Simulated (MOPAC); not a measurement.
# PM6 run of C2H9BN2 (SMILES CN(C)BN)

Aim: the vertical ionisation energy of C2H9BN2 at PM6, from 2 runs. 

The results are computed with MOPAC 23.2.5.

2 further runs of the same task are left out: 2 set aside as unsound or not needed.

## 1. Starting point

C2H9BN2: 14 atoms, total charge 0, spin state singlet. As SMILES, `CN(C)BN`. The shape was relaxed beforehand at PM6. This is one conformer, not always the lowest.

Bond lengths: C1–N2 1.468 Å, N2–C3 1.470 Å, N2–B4 1.425 Å, B4–N5 1.436 Å, C1–H6 1.102 Å, C1–H7 1.105 Å, C1–H8 1.105 Å, C3–H9 1.104 Å, C3–H10 1.105 Å, C3–H11 1.104 Å, B4–H12 1.195 Å, N5–H13 0.994 Å, N5–H14 0.995 Å. Some angles: C1–N2–C3 115.2°, C1–N2–B4 124.7°, C3–N2–B4 118.3°, N2–B4–N5 123.0°, N2–C1–H6 111.6°, N2–C1–H7 112.0°, N2–C1–H8 110.5°, N2–C3–H9 110.7°, N2–C3–H10 110.6°, N2–C3–H11 112.3°.

## 2. The harmonic vibrations at PM6

Contents of c2h9bn2.mop:

```
PM6 THERMO(298,398,100) FORCE THREADS=1 AUX(PRECISION=6)
job C2H9BN2

C     -0.771523 1    -0.269581 1     1.197805 1
N      0.248903 1    -0.154453 1     0.149186 1
C      1.287781 1    -1.193821 1     0.171500 1
B      0.123810 1     0.649912 1    -1.019851 1
N     -0.959534 1     1.570498 1    -1.223080 1
H     -1.552335 1     0.500451 1     1.090340 1
H     -1.274481 1    -1.252778 1     1.179975 1
H     -0.317291 1    -0.139744 1     2.196810 1
H      1.971989 1    -1.081162 1    -0.687932 1
H      1.898167 1    -1.113585 1     1.088648 1
H      0.863448 1    -2.211593 1     0.126324 1
H      0.964931 1     0.566852 1    -1.864035 1
H     -1.616433 1     1.785367 1    -0.508879 1
H     -0.873675 1     2.264924 1    -1.929831 1
```

Run with:

```console
mopac c2h9bn2.mop
```

c2h9bn2.out:

```text
MOPAC v23.2.5
PM6 CALCULATION RESULTS
[...]
           Empirical Formula: C2 H9 N2 B  =    14 atoms
      MOLECULAR POINT GROUP   :   C1
[...]
 DIPOLE           X         Y         Z       TOTAL
 POINT-CHG.    -0.468     0.736    -0.289     0.919
 HYBRID        -0.717    -0.352    -0.165     0.816
 SUM           -1.186     0.385    -0.454     1.326
          GRADIENT NORM =   1.01945
                              **** WARNING ****
[...]
           GRADIENT NORM SHOULD BE LESS THAN ABOUT 1.0 FOR THERMO
[...]
         ENERGY IS NOT MEANINGFULL. ZERO POINT ENERGY PRINTED
[...]
 FREQUENCY           -36.85         C  1 -- H  7         +30.0% (-99.9%)      0.0%
[...]
 FREQUENCY            85.94         C  3 -- H 11         +27.9% (574.0%)      4.5%
[...]
 FREQUENCY          2760.34         C  1 -- H  6         +27.4% ( 50.4%)     96.7%
[...]
 FREQUENCY          2846.99         N  5 -- H 13         +64.9% ( 82.3%)     99.0%
[...]
 FREQUENCY          2863.75         N  5 -- H 14         +67.2% ( 81.1%)     98.7%
[...]
 FREQUENCY          2896.62         B  4 -- H 12         +94.7% ( 98.5%)    100.0%
[...]
   TEMP. (K)   PARTITION FUNCTION   H.O.F.    ENTHALPY  HEAT CAPACITY ENTROPY
                                   KCAL/MOL   CAL/MOLE    CAL/K/MOL  CAL/K/MOL
 298.00  VIB.     0.1734D+03                  3115.6787    19.6434    20.7004
         ROT.     0.9818D+05                   888.2803     2.9808    25.8228
         INT.     0.1702D+08                  4003.9590    22.6242    46.5232
         TRA.     0.5896D+27                  1480.4672     4.9680    38.7331
         TOT.                      -39.915    5484.4262    27.5922    85.2563
 298.00  VIB.     0.1734D+03                  3115.6787    19.6434    20.7004
         ROT.     0.9818D+05                   888.2803     2.9808    25.8228
[...]
           FORCE CONSTANT IN CARTESIAN COORDINATES (Millidynes/A)
    ATOM   CHEMICAL       X               Y               Z
   NUMBER   SYMBOL  FORCE CONSTANT  FORCE CONSTANT  FORCE CONSTANT
      1       C        7.629775        6.605993        5.858539
      2       N       10.424893       10.476384        0.969977
      3       C        6.799639        7.378880        5.875592
      4       B        8.543972        8.880778        1.585803
      5       N        7.611668        9.108019        0.415879
      6       H        1.319821        3.548663        0.518065
      7       H        1.305586        1.453729        2.586056
      8       H        1.247794        1.112275        2.990810
      9       H        4.063851        0.773798        0.529815
     10       H        0.720222        1.590496        3.041556
[...]
 * JOB ENDED NORMALLY *
[...]
```

Wall time 0.22 s (1 thread of Arm Neoverse V2, shared host).

## 3. The doublet cation: a single-point energy at PM6

Contents of run.mop:

```
PM6 UHF 1SCF DOUBLET DISP CHARGE=1 AUX(PRECISION=6) T=10M THREADS=1
PM6 energy

C     -0.771523 +1    -0.269581 +1     1.197805 +1
N      0.248903 +1    -0.154453 +1     0.149186 +1
C      1.287781 +1    -1.193821 +1     0.171500 +1
B      0.123810 +1     0.649912 +1    -1.019851 +1
N     -0.959534 +1     1.570498 +1    -1.223080 +1
H     -1.552335 +1     0.500451 +1     1.090340 +1
H     -1.274481 +1    -1.252778 +1     1.179975 +1
H     -0.317291 +1    -0.139744 +1     2.196810 +1
H      1.971989 +1    -1.081162 +1    -0.687932 +1
H      1.898167 +1    -1.113585 +1     1.088648 +1
H      0.863448 +1    -2.211593 +1     0.126324 +1
H      0.964931 +1     0.566852 +1    -1.864035 +1
H     -1.616433 +1     1.785367 +1    -0.508879 +1
H     -0.873675 +1     2.264924 +1    -1.929831 +1
```

Run with:

```console
mopac run.mop
```

run.out, cut to the lines that bear on the results:

```text
MOPAC v23.2.5
PM6 CALCULATION RESULTS
[...]
           Empirical Formula: C2 H9 N2 B  =    14 atoms
      MOLECULAR POINT GROUP   :   C1
[...]
     SCF FIELD WAS ACHIEVED
[...]
                              SUM =        137.51713 KCAL/MOL = FINAL HEAT OF FORMATION
          TOTAL ENERGY            =       -775.92630 EV
          ELECTRONIC ENERGY       =      -3085.95226 EV
          CORE-CORE REPULSION     =       2310.02596 EV
          COSMO AREA              =        123.97 SQUARE ANGSTROMS
          COSMO VOLUME            =        110.75 CUBIC ANGSTROMS
          IONIZATION POTENTIAL    =         15.413153 EV
          ALPHA SOMO LUMO (EV)    =        -16.140 -4.416
          BETA  SOMO LUMO (EV)    =        -15.413 -7.166
          NO. OF ALPHA ELECTRONS  =         15
          NO. OF BETA  ELECTRONS  =         14
          MOLECULAR WEIGHT        =         71.9165         POINT GROUP:  C1
[...]
                             CARTESIAN COORDINATES
   1    C       -0.771523000    -0.269581000     1.197805000
[...]
              NET ATOMIC CHARGES AND DIPOLE CONTRIBUTIONS
  ATOM NO.   TYPE          CHARGE      No. of ELECS.   s-Pop       p-Pop
    1          C          -0.432898        4.4329     1.10286     3.33004
    2          N           0.170925        4.8291     1.46509     3.36399
    3          C          -0.415309        4.4153     1.10438     3.31093
    4          B           0.028075        2.9719     1.02779     1.94413
    5          N          -0.304699        5.3047     1.45563     3.84907
    6          H           0.197476        0.8025     0.80252
    7          H           0.227413        0.7726     0.77259
    8          H           0.226282        0.7737     0.77372
    9          H           0.216771        0.7832     0.78323
   10          H           0.221785        0.7782     0.77822
   11          H           0.223276        0.7767     0.77672
   12          H           0.120894        0.8791     0.87911
[...]
 DIPOLE           X         Y         Z       TOTAL
 POINT-CHG.     0.122    -0.272     0.582     0.654
 HYBRID        -0.661     0.410     0.568     0.963
 SUM           -0.539     0.138     1.150     1.277
[...]
                    (S**2)  =    0.802988
[...]
 * JOB ENDED NORMALLY *
[...]
```

Wall time 0.04 s (1 thread of Arm Neoverse V2, shared host).

## 4. Summary of results

Level: PM6.

| quantity | value |
| --- | --- |
| run 2, PM6: heat of formation | -39.9 kcal/mol |
| run 2, PM6: lowest harmonic wavenumber | 37i cm⁻¹ (imaginary) |
| run 2, PM6: highest harmonic wavenumber | 2897 cm⁻¹ |
| doublet cation: total energy | -28.51477 Eh |
| doublet cation: HOMO energy (over α and β) | -15.41 eV |
| doublet cation: LUMO energy (over α and β) | -7.17 eV |
| doublet cation: heat of formation | 137.5 kcal/mol |
| doublet cation: ⟨S²⟩ | 0.803 |
| vertical ionisation energy (to the doublet cation) | 7.694 eV |

In words: The vertical ionisation energy comes to 7.69 eV (742 kJ/mol). 1 mode is imaginary (lowest 37i cm⁻¹); so small a value may be numerical noise or a very soft motion.
